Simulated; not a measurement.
This script drives the program's Python interface.

`ch6o2ssi_disp.py`
```python
"""Dispersion corrections for CH6O2SSi."""

import warnings

import dft

config = {
    "basis": "def2-SVP",
}

GEOMETRY = """
C    -1.18110   -1.23550    0.44960
O     0.10650   -0.72820    0.38820
Si    0.34400    0.88230    0.06580
O     1.97360    1.27130    0.58700
S     0.31610    1.15900   -2.04410
H    -1.79510   -0.67810    1.23340
H    -1.70860   -1.05540   -0.52130
H    -1.16980   -2.24510    0.65300
H    -0.62640    1.73880    0.80130
H     2.49310    0.49910    0.69740
H     1.31320    0.33490   -2.28970
"""


def main() -> None:
    warnings.simplefilter("ignore", dft.DeckWarning)

    system = dft.Crystal.molecule()
    for line in GEOMETRY.strip().splitlines():
        symbol, *xyz = line.split()
        system = system.atom(symbol, [float(v) for v in xyz])

    model = system.calculation().basis(gaussian=config["basis"])
    for name in ["b3lyp", "revpbe"]:
        for correction in ("d3bj", "d4"):
            r = model.functional(name, dispersion=correction).run().report
            print(f"{name:8s} {correction:5s} total {r['free_energy_ev']:.5f} eV, of which dispersion {1000 * r['dispersion']['energy']['ev']:.2f} meV")


if __name__ == "__main__":
    main()
```

It is started by `python ch6o2ssi_disp.py`. Estimate its wall time and peak memory on 1 thread of Arm Neoverse N1 (shared host).

It took about 24 s, with a peak of 0.28 GiB, for 4 runs of the engine.

```console
$ python ch6o2ssi_disp.py
b3lyp    d3bj  total -23935.82455 eV, of which dispersion -440.02 meV
b3lyp    d4    total -23935.78610 eV, of which dispersion -401.57 meV
revpbe   d3bj  total -23929.49333 eV, of which dispersion -600.93 meV
revpbe   d4    total -23929.62732 eV, of which dispersion -734.92 meV
```

Notes:
- Total energies depend on the basis set; only differences at equal settings carry meaning.
- The geometry is a force-field or estimated start, not a minimum of this method, and the basis set is short of its limit. D4 holds the three-body term, and d3bj doesn't.
- b3lyp holds the VWN-RPA fit, as in Gaussian; the form of ORCA and Turbomole is b3lyp5.
